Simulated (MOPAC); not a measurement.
# C2H5AlSe (SMILES C=[CH][AlH][SeH]), step by step

We compute a geometry optimisation (singlet C2H5AlSe, PM6-D3H4X), then a structure relaxation (singlet C2H5AlSe, PM6-D3H4X), then a calculation of the kind “saddle” (singlet C2H5AlSe, PM6-D3H4X), then a transition-state search (singlet C2H5AlSe, PM6-D3H4X), then the harmonic vibrations (singlet C2H5AlSe, PM6-D3H4X), then the intrinsic reaction coordinate (singlet C2H5AlSe, PM6-D3H4X) of C2H5AlSe. 

The calculation is run with MOPAC 23.2.5.

4 further runs of the same task are left out: 1 that didn't finish, 3 set aside as unsound or not needed.

**1. Starting point**

C2H5AlSe has 9 atoms, charge 0, and is taken as a singlet. As SMILES, `C=[CH][AlH][SeH]`. The shape comes from GFN2-xTB, which is rough for such elements, and wasn't checked as a minimum. This is one conformer, not always the lowest. The run starts from this shape.

Bond lengths: C1–C2 1.336 Å, C2–Al3 1.976 Å, Al3–Se4 2.319 Å, C1–H5 1.083 Å, C1–H6 1.085 Å, C2–H7 1.090 Å, Al3–H8 1.541 Å, Se4–H9 1.442 Å. Angles: C1–C2–Al3 118.7°, C2–Al3–Se4 122.0°, C1–C2–H7 117.3°, Al3–C2–H7 124.0°, C2–C1–H5 123.8°, C2–C1–H6 121.1°, C2–Al3–H8 122.3°, Se4–Al3–H8 115.7°, Al3–Se4–H9 92.6°, H5–C1–H6 115.1°.

**2. A geometry optimisation at PM6-D3H4X (run 1)**

File mol.mop:

```
PM6-D3H4X GNORM=0.2 CYCLES=200 AUX(PRECISION=6) T=10M THREADS=1
PM6-D3H4X optimise

C     -0.259440 1     0.920580 1    -1.312920 1
C      0.713930 1     0.101120 1    -0.906580 1
Al     0.426460 1    -0.979280 1     0.722500 1
Se    -1.549940 1    -0.880360 1     1.931700 1
H     -0.191440 1     1.546470 1    -2.193600 1
H     -1.192780 1     0.997000 1    -0.764840 1
H      1.625470 1     0.072190 1    -1.504360 1
H      1.487390 1    -1.961520 1     1.255710 1
H     -1.059650 1     0.183800 1     2.772400 1
```

Started as:

```
$ mopac mol.mop
```

mol.out:

```text
MOPAC v23.2.5
PM6-D3H4X CALCULATION RESULTS
[...]
 *  GNORM      - EXIT WHEN GRADIENT NORM DROPS BELOW 0.200
[...]
           Empirical Formula: C2 H5 Al Se  =     9 atoms
      MOLECULAR POINT GROUP   :   C1
[...]
 CYCLE:     1 TIME:   0.008 TIME LEFT: 10.00M  GRAD.:    79.267 HEAT:  43.12290
[...]
 CYCLE:    71 TIME:   0.000 TIME LEFT: 10.00M  GRAD.:     0.119 HEAT:  33.38466
[...]
     SCF FIELD WAS ACHIEVED
[...]
          FINAL HEAT OF FORMATION =         33.38466 KCAL/MOL =     139.68141 KJ/MOL
          COSMO AREA              =        134.40 SQUARE ANGSTROMS
          COSMO VOLUME            =        128.28 CUBIC ANGSTROMS
          GRADIENT NORM           =          0.11892          =       0.03964 PER ATOM
          IONIZATION POTENTIAL    =          8.929977 EV
          HOMO LUMO ENERGIES (EV) =         -8.930  0.268
          NO. OF FILLED LEVELS    =         11
          MOLECULAR WEIGHT        =        135.0030         POINT GROUP:  C1
[...]
                             CARTESIAN COORDINATES
   1    C       -0.270466025     0.841205461    -1.353481871
   2    C        0.712477264     0.293679258    -0.650560006
   3   Al        0.337998872    -1.145526515     0.575965707
   4   Se       -1.405713613    -0.827041876     2.104461579
   5    H       -0.072148893     1.638642428    -2.075583707
   6    H       -1.321187304     0.559446110    -1.290141625
   7    H        1.757908527     0.576861692    -0.724825861
   8    H        1.179835782    -2.463288999     0.571935932
   9    H       -1.651199546     0.523790564     1.569190332
           Empirical Formula: C2 H5 Al Se  =     9 atoms
      MOLECULAR POINT GROUP   :   C1
[...]
              NET ATOMIC CHARGES AND DIPOLE CONTRIBUTIONS
  ATOM NO.   TYPE          CHARGE      No. of ELECS.   s-Pop       p-Pop       d-Pop
    1          C          -0.250642        4.2506     1.11598     3.13466
    2          C          -0.375067        4.3751     1.15791     3.21716
    3         Al           0.431324        2.5687     1.03290     1.50009     0.03569
    4         Se          -0.263259        6.2633     1.98708     4.27618
    5          H           0.136244        0.8638     0.86376
    6          H           0.136722        0.8633     0.86328
    7          H           0.156346        0.8437     0.84365
    8          H          -0.058722        1.0587     1.05872
    9          H           0.087055        0.9129     0.91294
 DIPOLE           X         Y         Z       TOTAL
 POINT-CHG.     0.902    -0.083    -0.921     1.292
 HYBRID        -0.017     0.761    -0.519     0.921
 SUM            0.885     0.678    -1.440     1.821
[...]
 * JOB ENDED NORMALLY *
[...]
```

Run time: 0.28 s. Hardware: 1 thread of Arm Neoverse N1, shared host.

The path in brief:

```csv
step,energy from the first frame kept (eV),largest force (eV/Å)
0,0.0000,2.3315
3,-0.1255,1.4030
6,-0.1715,1.0179
9,-0.1955,0.4122
12,-0.2000,0.0872
15,-0.2014,0.0634
18,-0.2024,0.0413
21,-0.2037,0.0613
24,-0.2163,0.5474
27,-0.2741,0.6772
30,-0.3263,0.5468
33,-0.3663,0.1558
36,-0.3959,0.4033
39,-0.4089,0.1011
42,-0.4152,0.2290
45,-0.4167,0.0376
48,-0.4181,0.1213
51,-0.4186,0.0138
54,-0.4189,0.0688
57,-0.4203,0.0419
60,-0.4215,0.1543
63,-0.4222,0.0096
66,-0.4223,0.0142
69,-0.4223,0.0086
70,-0.4223,0.0030
```

After the run. Bond lengths: C1–C2 1.327 Å, C2–Al3 1.928 Å, Al3–Se4 2.341 Å, C1–H5 1.094 Å, C1–H6 1.090 Å, C2–H7 1.086 Å, Al3–H8 1.564 Å, Se4–H9 1.474 Å. Angles: C1–C2–Al3 120.1°, C2–Al3–Se4 117.3°, C1–C2–H7 124.7°, Al3–C2–H7 115.2°, C2–C1–H5 121.1°, C2–C1–H6 125.2°, C2–Al3–H8 121.5°, Se4–Al3–H8 121.2°, Al3–Se4–H9 90.7°, H5–C1–H6 113.7°.

**3. Base: a structure relaxation at PM6-D3H4X (run 2)**

File c2h5alse.mop:

```
pm6-d3h4x gnorm=0.2 charge=0 cycles=200 aux(precision=9) threads=1
PM6-D3H4X optimise

C     -0.259440 +1     0.920580 +1    -1.312920 +1
C      0.713930 +1     0.101120 +1    -0.906580 +1
Al     0.426460 +1    -0.979280 +1     0.722500 +1
Se    -1.549940 +1    -0.880360 +1     1.931700 +1
H     -0.191440 +1     1.546470 +1    -2.193600 +1
H     -1.192780 +1     0.997000 +1    -0.764840 +1
H      1.625470 +1     0.072190 +1    -1.504360 +1
H      1.487390 +1    -1.961520 +1     1.255710 +1
H      1.187609 +1    -0.303202 +1     1.005080 +1
```

Started as:

```
$ mopac c2h5alse.mop
```

c2h5alse.out:

```text
MOPAC v23.2.5
PM6-D3H4X CALCULATION RESULTS
[...]
 *  GNORM      - EXIT WHEN GRADIENT NORM DROPS BELOW 0.200
[...]
           Empirical Formula: C2 H5 Al Se  =     9 atoms
      MOLECULAR POINT GROUP   :   C1
[...]
 CYCLE:     1 TIME:   0.012 TIME LEFT:  2.00D  GRAD.:   969.391 HEAT:  341.4190
[...]
 CYCLE:    95 TIME:   0.004 TIME LEFT:  2.00D  GRAD.:     0.130 HEAT:  63.75332
[...]
     SCF FIELD WAS ACHIEVED
[...]
          FINAL HEAT OF FORMATION =         63.75332 KCAL/MOL =     266.74390 KJ/MOL
          COSMO AREA              =        135.86 SQUARE ANGSTROMS
          COSMO VOLUME            =        131.44 CUBIC ANGSTROMS
          GRADIENT NORM           =          0.12968          =       0.04323 PER ATOM
          IONIZATION POTENTIAL    =          8.217593 EV
          HOMO LUMO ENERGIES (EV) =         -8.218 -0.811
          NO. OF FILLED LEVELS    =         11
          MOLECULAR WEIGHT        =        135.0030         POINT GROUP:  Cs
[...]
                             CARTESIAN COORDINATES
   1    C       -0.069012781     0.517486103    -1.234358571
   2    C        0.963998617     0.793053086    -0.429047122
   3   Al       -0.034196819    -1.391581285     0.485267428
   4   Se       -1.431557179    -0.777162089     2.039646528
   5    H        0.034168800    -0.063406744    -2.159540884
   6    H       -1.068399989     0.951681441    -1.076731334
   7    H        1.988024580     0.457910894    -0.636376639
   8    H        0.906954238    -2.241193838    -0.412030380
   9    H        0.870490723     1.468678422     0.434983050
           Empirical Formula: C2 H5 Al Se  =     9 atoms
      MOLECULAR POINT GROUP   :   Cs
[...]
              NET ATOMIC CHARGES AND DIPOLE CONTRIBUTIONS
  ATOM NO.   TYPE          CHARGE      No. of ELECS.   s-Pop       p-Pop       d-Pop
    1          C          -0.265875        4.2659     1.13097     3.13490
    2          C          -0.266362        4.2664     1.13089     3.13547
    3         Al           0.400752        2.5992     1.11402     1.45605     0.02918
    4         Se          -0.528546        6.5285     1.99362     4.53492
    5          H           0.160223        0.8398     0.83978
    6          H           0.178421        0.8216     0.82158
    7          H           0.160276        0.8397     0.83972
    8          H          -0.017050        1.0170     1.01705
    9          H           0.178161        0.8218     0.82184
 DIPOLE           X         Y         Z       TOTAL
 POINT-CHG.     3.735     0.179    -4.787     6.075
 HYBRID         0.344     0.090    -0.465     0.585
 SUM            4.079     0.268    -5.253     6.656
[...]
 * JOB ENDED NORMALLY *
[...]
```

Run time: 0.39 s. Hardware: 1 thread of Arm Neoverse N1, shared host.

Steps, from the record of the run:

```csv
step,energy from the first frame kept (eV),largest force (eV/Å)
0,0.0000,29.7961
4,-6.9855,9.3011
8,-7.7086,6.6579
12,-7.8773,7.6350
16,-9.5004,6.6528
20,-11.2665,1.2001
24,-11.5911,1.5708
28,-11.7490,0.8824
32,-11.8276,1.0884
36,-11.9255,0.5139
40,-11.9883,0.5736
44,-12.0136,0.1373
48,-12.0227,0.2937
52,-12.0275,0.0640
56,-12.0288,0.0314
60,-12.0290,0.0134
64,-12.0291,0.0206
68,-12.0292,0.0087
72,-12.0296,0.0154
76,-12.0332,0.0390
80,-12.0360,0.1204
84,-12.0388,0.0944
88,-12.0403,0.1031
92,-12.0407,0.0144
94,-12.0407,0.0035
```

After the run. Bond lengths: C1–C2 1.338 Å, Al3–Se4 2.179 Å, C1–H5 1.097 Å, C1–H6 1.101 Å, C2–H7 1.097 Å, Al3–H8 1.553 Å, C2–H9 1.101 Å. Angles: C1–C2–H7 122.9°, C1–C2–H9 122.2°, C2–C1–H5 122.9°, C2–C1–H6 122.2°, Se4–Al3–H8 162.8°, H7–C2–H9 114.5°, H5–C1–H6 114.5°.

**4. A calculation of the kind “saddle” at PM6-D3H4X (run 3)**

File c2h5alse.mop:

```
PM6-D3H4X BAR=0.05 SADDLE XYZ AUX(PRECISION=6) T=10M THREADS=1
saddle of C2H5AlSe

C     -0.270466     0.841205    -1.353482
C      0.712477     0.293679    -0.650560
Al     0.337999    -1.145527     0.575966
Se    -1.405714    -0.827042     2.104462
H     -0.072149     1.638642    -2.075584
H     -1.321187     0.559446    -1.290142
H      1.757909     0.576862    -0.724826
H      1.179836    -2.463289     0.571936
H     -1.651200     0.523791     1.569190

C     -0.069013     0.517486    -1.234359
C      0.963999     0.793053    -0.429047
Al    -0.034197    -1.391581     0.485267
Se    -1.431557    -0.777162     2.039647
H      0.034169    -0.063407    -2.159541
H     -1.068400     0.951681    -1.076731
H      1.988025     0.457911    -0.636377
H      0.906954    -2.241194    -0.412030
H      0.870491     1.468678     0.434983
```

Started as:

```
$ mopac c2h5alse.mop
```

c2h5alse.out:

```text
MOPAC v23.2.5
PM6-D3H4X CALCULATION RESULTS
[...]
           Empirical Formula: C2 H5 Al Se  =     9 atoms
      MOLECULAR POINT GROUP   :   C1
[...]
 GRADIENT NORM       0.128142
[...]
 GRADIENT NORM       6.372431
[...]
 GRADIENT NORM      26.558288
[...]
     SCF FIELD WAS ACHIEVED
[...]
          FINAL HEAT OF FORMATION =         97.79703 KCAL/MOL =     409.18279 KJ/MOL
          COSMO AREA              =        132.35 SQUARE ANGSTROMS
          COSMO VOLUME            =        126.90 CUBIC ANGSTROMS
          GRADIENT NORM           =          8.26487          =       2.75496 PER ATOM
          IONIZATION POTENTIAL    =          7.713087 EV
          HOMO LUMO ENERGIES (EV) =         -7.713 -1.050
          NO. OF FILLED LEVELS    =         11
          MOLECULAR WEIGHT        =        135.0030         POINT GROUP:  C1
[...]
                             CARTESIAN COORDINATES
   1    C        0.026320165     0.633922506    -1.479688930
   2    C        0.877483043     0.549598703    -0.449876192
   3   Al        0.273497454    -1.273704600     0.509512579
   4   Se       -0.803301761    -0.008751185     2.030881438
   5    H        0.361744018     0.758026596    -2.515306073
   6    H       -1.067882778     0.644122050    -1.361290399
   7    H        1.956723898     0.630526479    -0.538423653
   8    H        0.846032651    -2.562548923    -0.141904696
   9    H        0.293165019     0.973834078     0.734411107
           Empirical Formula: C2 H5 Al Se  =     9 atoms
      MOLECULAR POINT GROUP   :   C1
[...]
              NET ATOMIC CHARGES AND DIPOLE CONTRIBUTIONS
  ATOM NO.   TYPE          CHARGE      No. of ELECS.   s-Pop       p-Pop       d-Pop
    1          C          -0.029984        4.0300     1.14121     2.88877
    2          C          -0.640855        4.6409     1.19098     3.44987
    3         Al           0.508879        2.4911     1.06838     1.38571     0.03702
    4         Se          -0.628738        6.6287     1.99385     4.63488
    5          H           0.128125        0.8719     0.87188
    6          H           0.142569        0.8574     0.85743
    7          H           0.176132        0.8239     0.82387
    8          H          -0.022348        1.0223     1.02235
    9          H           0.366221        0.6338     0.63378
 DIPOLE           X         Y         Z       TOTAL
 POINT-CHG.     1.961    -1.441    -4.918     5.488
 HYBRID         0.496     0.293    -1.054     1.201
 SUM            2.457    -1.148    -5.973     6.559
[...]
 * JOB ENDED NORMALLY *
[...]
```

Run time: 1.5 s. Hardware: 1 thread of Arm Neoverse N1, shared host.

**5. Base: a transition-state search at PM6-D3H4X (run 4)**

File input.mop:

```
PM6-D3H4X CYCLES=150 TS GNORM=0.1 AUX(PRECISION=6) T=10M THREADS=1
C2H5AlSe

C      0.026320 +1     0.633923 +1    -1.479689 +1
C      0.877483 +1     0.549599 +1    -0.449876 +1
Al     0.273497 +1    -1.273705 +1     0.509513 +1
Se    -0.803302 +1    -0.008751 +1     2.030881 +1
H      0.361744 +1     0.758027 +1    -2.515306 +1
H     -1.067883 +1     0.644122 +1    -1.361290 +1
H      1.956724 +1     0.630526 +1    -0.538424 +1
H      0.846033 +1    -2.562549 +1    -0.141905 +1
H      0.293165 +1     0.973834 +1     0.734411 +1
```

Started as:

```
$ mopac input.mop
```

input.out:

```text
MOPAC v23.2.5
PM6-D3H4X CALCULATION RESULTS
[...]
 *  GNORM      - EXIT WHEN GRADIENT NORM DROPS BELOW 0.100
[...]
           Empirical Formula: C2 H5 Al Se  =     9 atoms
      MOLECULAR POINT GROUP   :   C1
[...]
 CYCLE:     1 TIME:   0.094 TIME LEFT: 10.00M  GRAD.:    24.282 HEAT:  97.92119
[...]
 CYCLE:    10 TIME:   0.004 TIME LEFT: 10.00M  GRAD.:     0.063 HEAT:  97.42609
[...]
     SCF FIELD WAS ACHIEVED
[...]
          FINAL HEAT OF FORMATION =         97.42609 KCAL/MOL =     407.63078 KJ/MOL
          COSMO AREA              =        133.26 SQUARE ANGSTROMS
          COSMO VOLUME            =        127.31 CUBIC ANGSTROMS
          GRADIENT NORM           =          0.06289          =       0.02096 PER ATOM
          IONIZATION POTENTIAL    =          7.819247 EV
          HOMO LUMO ENERGIES (EV) =         -7.819 -1.048
          NO. OF FILLED LEVELS    =         11
          MOLECULAR WEIGHT        =        135.0030         POINT GROUP:  C1
[...]
                             CARTESIAN COORDINATES
   1    C        0.080396509     0.646539823    -1.592835264
   2    C        0.815552270     0.530924406    -0.483587185
   3   Al        0.246356882    -1.259787421     0.527914786
   4   Se       -0.774447666    -0.024063115     2.111683355
   5    H        0.522960682     0.925944951    -2.558137662
   6    H       -1.007353129     0.504497921    -1.621097661
   7    H        1.884759041     0.723460798    -0.452328138
   8    H        0.739414107    -2.558897218    -0.164819964
   9    H        0.162146911     0.933384510     0.670436872
           Empirical Formula: C2 H5 Al Se  =     9 atoms
      MOLECULAR POINT GROUP   :   C1
[...]
              NET ATOMIC CHARGES AND DIPOLE CONTRIBUTIONS
  ATOM NO.   TYPE          CHARGE      No. of ELECS.   s-Pop       p-Pop       d-Pop
    1          C          -0.024563        4.0246     1.13860     2.88597
    2          C          -0.652700        4.6527     1.18461     3.46809
    3         Al           0.505051        2.4949     1.05730     1.40049     0.03715
    4         Se          -0.616409        6.6164     1.99390     4.62251
    5          H           0.128647        0.8714     0.87135
    6          H           0.135327        0.8647     0.86467
    7          H           0.177410        0.8226     0.82259
    8          H          -0.022252        1.0223     1.02225
    9          H           0.369489        0.6305     0.63051
 DIPOLE           X         Y         Z       TOTAL
 POINT-CHG.     1.807    -1.279    -5.080     5.542
 HYBRID         0.500     0.444    -0.958     1.169
 SUM            2.307    -0.835    -6.038     6.518
[...]
 * JOB ENDED NORMALLY *
[...]
```

Wall time 0.18 s (1 thread of Arm Neoverse N1, shared host).

The path in brief:

```csv
step,energy from the first frame kept (eV),largest force (eV/Å)
0,0.0000,0.7523
1,0.0050,0.0977
2,-0.0143,0.1837
3,-0.0191,0.2191
4,-0.0212,0.0757
5,-0.0214,0.0188
6,-0.0214,0.0199
7,-0.0215,0.0087
8,-0.0215,0.0047
9,-0.0215,0.0016
```

After the run. Bond lengths: C1–C2 1.336 Å, C2–Al3 2.134 Å, Al3–Se4 2.253 Å, C1–H5 1.098 Å, C1–H6 1.097 Å, C2–H7 1.087 Å, Al3–H8 1.553 Å. Angles: C1–C2–Al3 108.6°, C2–Al3–Se4 89.6°, C1–C2–H7 123.4°, Al3–C2–H7 113.4°, C2–C1–H5 122.0°, C2–C1–H6 123.8°, C2–Al3–H8 114.0°, Se4–Al3–H8 156.4°, H5–C1–H6 114.2°. A long bond or contact: C2–H9 1.386 Å.

**6. Base: the harmonic vibrations at PM6-D3H4X (run 5)**

File mol.mop:

```
singlet force pm6-d3h4x aux(precision=6) threads=1
C2H5AlSe frequencies

C 0.080397 1 0.646540 1 -1.592835 1
C 0.815552 1 0.530924 1 -0.483587 1
Al 0.246357 1 -1.259787 1 0.527915 1
Se -0.774448 1 -0.024063 1 2.111683 1
H 0.522961 1 0.925945 1 -2.558138 1
H -1.007353 1 0.504498 1 -1.621098 1
H 1.884759 1 0.723461 1 -0.452328 1
H 0.739414 1 -2.558897 1 -0.164820 1
H 0.162147 1 0.933385 1 0.670437 1
```

Started as:

```
$ mopac mol.mop
```

mol.out:

```text
MOPAC v23.2.5
PM6-D3H4X CALCULATION RESULTS
[...]
           Empirical Formula: C2 H5 Al Se  =     9 atoms
      MOLECULAR POINT GROUP   :   C1
[...]
 DIPOLE           X         Y         Z       TOTAL
 POINT-CHG.    -3.113    -0.868     4.502     5.541
 HYBRID        -0.559    -0.825     0.610     1.169
 SUM           -3.672    -1.693     5.112     6.518
          GRADIENT NORM =   0.10574
[...]
         ENERGY IS NOT MEANINGFULL. ZERO POINT ENERGY PRINTED
[...]
 FREQUENCY         -1524.00         C 2 -- H 9         -39.8% (-87.6%)     99.3%
[...]
 FREQUENCY           119.41         C 1 -- C 2         +24.4% (445.9%)      0.0%
[...]
 FREQUENCY          2616.29         Al3 -- H 8         +98.8% (100.0%)    100.0%
[...]
 FREQUENCY          2661.95         C 1 -- H 5         +49.2% ( 73.3%)     98.4%
[...]
 FREQUENCY          2760.72         C 2 -- H 7         +95.3% ( 99.1%)     99.8%
[...]
 FREQUENCY          2778.04         C 1 -- H 6         +50.3% ( 69.6%)     96.9%
[...]
           FORCE CONSTANT IN CARTESIAN COORDINATES (Millidynes/A)
    ATOM   CHEMICAL       X               Y               Z
   NUMBER   SYMBOL  FORCE CONSTANT  FORCE CONSTANT  FORCE CONSTANT
      1       C       13.039640        4.192691        4.335676
      2       C       12.229390        3.302521        2.442326
      3      Al        1.023601        2.472698        7.149522
      4      Se        0.607868        0.132392        4.523960
      5       H        1.771525        1.717212        1.718441
      6       H        1.909087        1.639596        1.765379
      7       H        1.873987        1.850869        1.670396
      8       H        0.201746        1.012682        3.032919
      9       H        0.246091        0.584629       -0.129523
[...]
 * JOB ENDED NORMALLY *
[...]
```

Run time: 0.28 s. Hardware: 1 thread of Arm Neoverse N1, shared host.

**7. Base: a reaction path at PM6-D3H4X (path step 0.2 angstrom) (run 6)**

Changes to mol.mop since step 6:

```diff
@@ -1,3 +1,3 @@
-singlet force pm6-d3h4x aux(precision=6) threads=1
-C2H5AlSe frequencies
+PM6-D3H4X CHARGE=0 IRC=1* X-PRIORITY=0.2 CYCLES=60 AUX(PRECISION=6) THREADS=1
+C2H5AlSe
```

Started as:

```
$ mopac mol.mop
```

mol.out:

```text
MOPAC v23.2.5
PM6-D3H4X CALCULATION RESULTS
[...]
          CARTESIAN COORDINATES
    NO.       ATOM           X           Y           Z
     1         C          0.0804      0.6465     -1.5928
     2         C          0.8156      0.5309     -0.4836
     3        Al          0.2464     -1.2598      0.5279
     4        Se         -0.7744     -0.0241      2.1117
     5         H          0.5230      0.9259     -2.5581
     6         H         -1.0074      0.5045     -1.6211
     7         H          1.8848      0.7235     -0.4523
     8         H          0.7394     -2.5589     -0.1648
     9         H          0.1621      0.9334      0.6704
           Empirical Formula: C2 H5 Al Se  =     9 atoms
      MOLECULAR POINT GROUP   :   C1
[...]
 DIPOLE           X         Y         Z       TOTAL
 POINT-CHG.    -3.112    -0.867     4.500     5.539
 HYBRID        -0.559    -0.825     0.610     1.169
 SUM           -3.671    -1.692     5.110     6.516
          GRADIENT NORM =   0.28772
[...]
     POINT   POTENTIAL  +  ENERGY LOST   =   TOTAL      ERROR    REF%   MOVEMENT
       1      97.42611      0.00000         97.42611   0.00000     1   %  0.0000
[...]
     POINT   POTENTIAL  +  ENERGY LOST   =   TOTAL      ERROR    REF%   MOVEMENT
       1      97.42615      0.00000         97.42615   0.00000     1   %  0.0000
[...]
 * JOB ENDED NORMALLY *
[...]
```

Wall time 14 s (1 thread of Arm Neoverse N1, shared host).

Steps, from the record of the run:

```csv
step,energy from the first frame kept (eV)
0,0.0000
3,0.0052
6,0.0248
9,0.0602
12,0.1127
15,0.1990
18,0.3313
21,0.5212
24,0.7704
27,1.0716
30,1.4015
33,1.1184
36,0.1386
39,-0.4394
42,-0.7923
45,-1.0204
48,-1.1543
51,-1.2247
54,-1.2649
57,-1.2921
60,-1.3074
63,-1.3137
66,-1.3166
69,-1.3187
```

**8. Summary of results**

| quantity | value |
| --- | --- |
| run 1, PM6-D3H4X: dipole moment | 1.82 D |
| run 1, PM6-D3H4X: HOMO energy | -8.93 eV |
| run 1, PM6-D3H4X: LUMO energy | 0.27 eV |
| run 1, PM6-D3H4X: HOMO–LUMO gap | 9.20 eV |
| run 1, PM6-D3H4X: heat of formation | 33.4 kcal/mol |
| base, run 2: dipole moment | 6.66 D |
| base, run 2: HOMO energy | -8.22 eV |
| base, run 2: LUMO energy | -0.81 eV |
| base, run 2: HOMO–LUMO gap | 7.41 eV |
| base, run 2: heat of formation | 63.8 kcal/mol |
| run 3, PM6-D3H4X: dipole moment | 6.56 D |
| run 3, PM6-D3H4X: HOMO energy | -7.71 eV |
| run 3, PM6-D3H4X: LUMO energy | -1.05 eV |
| run 3, PM6-D3H4X: HOMO–LUMO gap | 6.66 eV |
| run 3, PM6-D3H4X: heat of formation | 97.8 kcal/mol |
| base, run 4: dipole moment | 6.52 D |
| base, run 4: HOMO energy | -7.82 eV |
| base, run 4: LUMO energy | -1.05 eV |
| base, run 4: HOMO–LUMO gap | 6.77 eV |
| base, run 4: heat of formation | 97.4 kcal/mol |
| base, run 5: heat of formation | 97.4 kcal/mol |
| base, run 5: lowest harmonic wavenumber | 1524i cm⁻¹ (imaginary) |
| base, run 5: highest harmonic wavenumber | 2778 cm⁻¹ |
| base, run 6: heat of formation | 97.4 kcal/mol |

What this shows: The optimisation (run 1, PM6-D3H4X) took 70 steps and changed the energy by -0.422 eV. The optimisation (base, run 2) took 94 steps and changed the energy by -12.041 eV. Bonds broke or formed on the way. 1 mode is imaginary (lowest 1524i cm⁻¹): a first-order saddle point.
